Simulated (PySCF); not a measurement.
# CH2BF3O3: the cost of one run

Computed with PySCF 2.14.0, with density-fitted response routines of our own, on a single molecule in the gas phase. Atoms are numbered from 0 throughout.

## 1. Starting geometry

10 atoms, charge 0, multiplicity 1; geometry from: GFN2-xTB. The atoms were then displaced at random by about 0.01 Å, so the start is not that level's minimum.

Bonds of the start (Å): O0–B1 1.30, B1–O2 1.31, B1–O3 1.41, O3–C4 1.34, C4–F5 1.32, C4–F6 1.36, C4–F7 1.34, O0–H8 0.99, O2–H9 0.97.

## 2. Optimising the geometry at PBE0-D3(BJ)/def2-SVP

Job settings and geometry (Å):

```
{"job": {"xc": "PBE0", "basis": "def2-SVP", "d3": "d3bj", "grid": 1, "shake": 0.01, "kind": "geom"}, "charge": 0, "multiplicity": 1}
O      0.721480     1.482690    -0.574610
B      1.032590     0.308110    -0.111850
O      2.294560    -0.034750     0.018160
O      0.114710    -0.687330     0.280570
C     -1.210330    -0.542720     0.181630
F     -1.858820    -1.602130     0.634410
F     -1.673390     0.516550     0.892830
F     -1.626390    -0.316340    -1.074470
H     -0.219120     1.768190    -0.648060
H      2.475150    -0.913210     0.380330
```

Run with:

```bash
OMP_NUM_THREADS=1 python probes_run.py task.json out
```

The driver reads the jobs from task.json and runs them one after another.

Q: Estimate the wall time and peak memory of this first job on 1 thread of Arm Neoverse V2, shared host.

About 42 s, with a peak of 0.51 GiB.
